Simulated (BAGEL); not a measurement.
# AlBrCl2 (AlCl2Br): HF/6-31G(d) (density fitting with qzvpp-jkfit, spherical functions)

What is the vertical ionisation energy of AlBrCl2 (AlCl2Br) at HF/6-31G* (density fitting with qzvpp-jkfit, spherical functions)? 

The results are computed with BAGEL 1.2.2.

5 further runs of the same task are left out: 2 for a known fault of the program, 1 that didn't finish, 2 set aside as unsound or not needed.

### Step 1. The structure to begin with

AlBrCl2 has 4 atoms, charge 0, and is taken as a singlet. SMILES: `[Cl][Al]([Cl])[Br]`. The shape comes from GFN2-xTB, which is rough for such elements, and wasn't checked as a minimum.

Bond lengths: Al1–Cl2 2.022 Å, Al1–Cl3 2.022 Å, Al1–Br4 2.255 Å. Angles: Cl2–Al1–Cl3 124.4°, Cl2–Al1–Br4 117.8°, Cl3–Al1–Br4 117.8°.

### Step 2. A single-point energy at HF/6-31G(d) (density fitting with qzvpp-jkfit, spherical functions)

job.json

```json
{ "bagel" : [

{
  "title" : "molecule",
  "basis" : "6-31gs.json",
  "df_basis" : "qzvpp-jkfit",
  "angstrom" : "true",
  "geometry" : [
    { "atom" : "Al", "xyz" : [       0.046930,       0.079720,      -0.000700 ] },
    { "atom" : "Cl", "xyz" : [       2.066630,      -0.024840,       0.012910 ] },
    { "atom" : "Cl", "xyz" : [      -1.008170,       1.804090,      -0.017320 ] },
    { "atom" : "Br", "xyz" : [      -1.105390,      -1.858970,       0.005120 ] }
  ]
},

{
  "title" : "hf"
},

{
  "title" : "print",
  "file" : "orbitals.molden",
  "orbitals" : "true"
}

]}
```

The basis set 6-31G* is read from a file made from the Basis Set Exchange's data (not shown).

The run is started by

```bash
$ BAGEL_NUM_THREADS=1 BAGEL job.json > job.out
```

The log of the run:

```text
* using 1 threads per process

  ===============================================================
  ===============================================================

  *** Geometry ***

  { "atom" : "Al", "xyz" : [      0.088685,      0.150649,     -0.001323 ] },
  { "atom" : "Cl", "xyz" : [      3.905365,     -0.046941,      0.024396 ] },
  { "atom" : "Cl", "xyz" : [     -1.905165,      3.409236,     -0.032730 ] },
  { "atom" : "Br", "xyz" : [     -2.088884,     -3.512944,      0.009675 ] },

  Number of auxiliary basis functions:      650

  Since a DF basis is specified, we compute 2- and 3-index integrals:
    o Being stored without compression. Storage requirement is 0.038 GB

  Number of basis functions:       86
  Number of electrons      :       82

    * METHOD: MOLECULE                             0.43

  *** RHF ***

  === Nuclear Repulsion ===
   437.0330346859

      * DIIS with orbital gradients will be used.

  === RHF iteration (6-31gs.json) ===
      0      -3733.13303368          0.00637420           0.19
      1      -3733.18048905          0.00309003           0.19
      2      -3733.18787407          0.00056377           0.19
      3      -3733.18830388          0.00011307           0.19
      4      -3733.18832440          0.00002380           0.19
      5      -3733.18832507          0.00000726           0.19
      6      -3733.18832513          0.00000237           0.19
      7      -3733.18832514          0.00000043           0.19
      8      -3733.18832514          0.00000012           0.19
      9      -3733.18832514          0.00000004           0.19
     10      -3733.18832514          0.00000001           0.19
     11      -3733.18832514          0.00000000           0.19
    * SCF iteration converged.

    * Permanent dipole moment:
           (   -0.106581,    -0.183436,     0.001800) a.u.

    * METHOD: HF                                   2.59

    * METHOD: PRINT                                0.01

  ===============================================================
```

Wall time 3.3 s (1 thread of Arm Neoverse V2, shared host); peak memory 0.18 GiB.

### Step 3. The doublet cation

input.json

```json
{ "bagel": [

{
  "title": "molecule",
  "basis": "6-31gs.json",
  "df_basis": "qzvpp-jkfit",
  "angstrom": "true",
  "geometry": [
    { "atom": "Al", "xyz": [    0.046930,    0.079720,   -0.000700 ] },
    { "atom": "Cl", "xyz": [    2.066630,   -0.024840,    0.012910 ] },
    { "atom": "Cl", "xyz": [   -1.008170,    1.804090,   -0.017320 ] },
    { "atom": "Br", "xyz": [   -1.105390,   -1.858970,    0.005120 ] }
  ]
},
{
  "title": "uhf",
  "charge": 1,
  "nopen": 1
},
{
  "title": "print",
  "file": "orbitals.molden",
  "orbitals": "true"
}

]}
```

The basis set 6-31G* is read from a file made from the Basis Set Exchange's data (not shown).

The run is started by

```bash
$ BAGEL_NUM_THREADS=1 BAGEL input.json > input.out
```

The log of the run:

```text
* using 1 threads per process

  ===============================================================
  ===============================================================

  *** Geometry ***

  { "atom" : "Al", "xyz" : [      0.088685,      0.150649,     -0.001323 ] },
  { "atom" : "Cl", "xyz" : [      3.905365,     -0.046941,      0.024396 ] },
  { "atom" : "Cl", "xyz" : [     -1.905165,      3.409236,     -0.032730 ] },
  { "atom" : "Br", "xyz" : [     -2.088884,     -3.512944,      0.009675 ] },

  Number of auxiliary basis functions:      650

  Since a DF basis is specified, we compute 2- and 3-index integrals:
    o Being stored without compression. Storage requirement is 0.038 GB

  Number of basis functions:       86
  Number of electrons      :       82

    * METHOD: MOLECULE                             0.43

  *** Open-shell HF ***

  === Nuclear Repulsion ===
   437.0330346859

      * DIIS with orbital gradients will be used.

  === UHF iteration (6-31gs.json) ===
      0      -3732.71749072          0.01448818           0.38
      1      -3732.78545755          0.00661350           0.37
      2      -3732.79905387          0.00339152           0.37
      3      -3732.80261685          0.00083212           0.37
      4      -3732.80401170          0.00026214           0.37
      5      -3732.80415977          0.00011085           0.38
      6      -3732.80419974          0.00002049           0.37
      7      -3732.80420318          0.00000621           0.37
      8      -3732.80420405          0.00000245           0.38
      9      -3732.80420436          0.00000112           0.39
     10      -3732.80420444          0.00000070           0.40
     11      -3732.80420446          0.00000030           0.40
     12      -3732.80420446          0.00000013           0.40
     13      -3732.80420446          0.00000009           0.40
     14      -3732.80420446          0.00000007           0.40
     15      -3732.80420446          0.00000005           0.40
     16      -3732.80420446          0.00000002           0.40
     17      -3732.80420446          0.00000001           0.40
     18      -3732.80420446          0.00000001           0.40
     19      -3732.80420446          0.00000001           0.40
    * SCF iteration converged.

    * S^2 (UHF) is 0.7571

    * Permanent dipole moment:
           (    0.863307,     1.447803,    -0.002633) a.u.

    * METHOD: UHF                                  8.10

    * METHOD: PRINT                                0.01

  ===============================================================
```

Wall time 8.7 s (1 thread of Arm Neoverse V2, shared host); peak memory 0.18 GiB.

### Step 4. Outcome

At HF/6-31G* (density fitting with qzvpp-jkfit, spherical functions):

```
                                          quantity           value
                     singlet AlBrCl2: total energy  -3733.18833 Eh
                    singlet AlBrCl2: dipole moment          0.54 D
                      singlet AlBrCl2: HOMO energy       -11.77 eV
                      singlet AlBrCl2: LUMO energy         1.62 eV
                    singlet AlBrCl2: HOMO–LUMO gap        13.39 eV
                      doublet cation: total energy  -3732.80420 Eh
                              doublet cation: ⟨S²⟩           0.757
vertical ionisation energy (to the doublet cation)       10.452 eV
```

In words: The vertical ionisation energy comes to 10.45 eV (1009 kJ/mol). −ε(HOMO) before ionisation, 11.77 eV, is 1.32 eV above this ionisation energy.
